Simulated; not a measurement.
**K: an axial (c/a) deformation path**

Program: an electronic-structure code. Level of theory: DFT LDA, scalar-relativistic, plane waves, PAW. These are calculated values, not measurements.

## (1) Starting point

It takes space group Cmcm (No. 63, orthorhombic). Conventional cell: a = 4.876 Å, b = 8.095 Å, c = 7.812 Å, α = 90.00°, β = 90.00°, γ = 90.00°.

Structure file:

```xyz
2
Lattice="2.4380 -4.0476 0.0000 2.4380 4.0476 0.0000 0.0000 0.0000 7.8118" Properties=species:S:1:pos:R:3 pbc="T T T"
K     2.4380   -2.5954    1.9529
K     2.4380    2.5954    5.8588
```

Source of the structure: the Materials Project (structure only). Such an entry need not be the stable form.

## (2) A first look on a coarse mesh

input.yaml reads:

```yaml
crystal:
  lattice:
    - [2.43796235, -4.04761045, 0.0]
    - [2.43796235, 4.04761045, 0.0]
    - [0.0, 0.0, 7.81179801]
  atoms:
    - { symbol: K, position: [0.82061302, 0.17938698, 0.25] }
    - { symbol: K, position: [0.17938698, 0.82061302, 0.75] }
basis:
  ecutwfc: 420
kpoints:
  mp_grid: { grid: [4, 4, 4] }
hamiltonian:
  xc: lda
scf:
  occupations: { method: gaussian, width: 0.1 }
output:
  forces: true
  stress: true
  eigenvalues: true
```

Launch:

```sh
$ dft run input.yaml --threads 1 --pin off --max-ram 1228MiB --backend cpu --events-out ev --progress --plain --runs-dir out
```

Q: Estimate wall time and peak memory on 1 thread of an x86-64 CPU, shared host.

About 1 s, with a peak of 0.35 GiB.
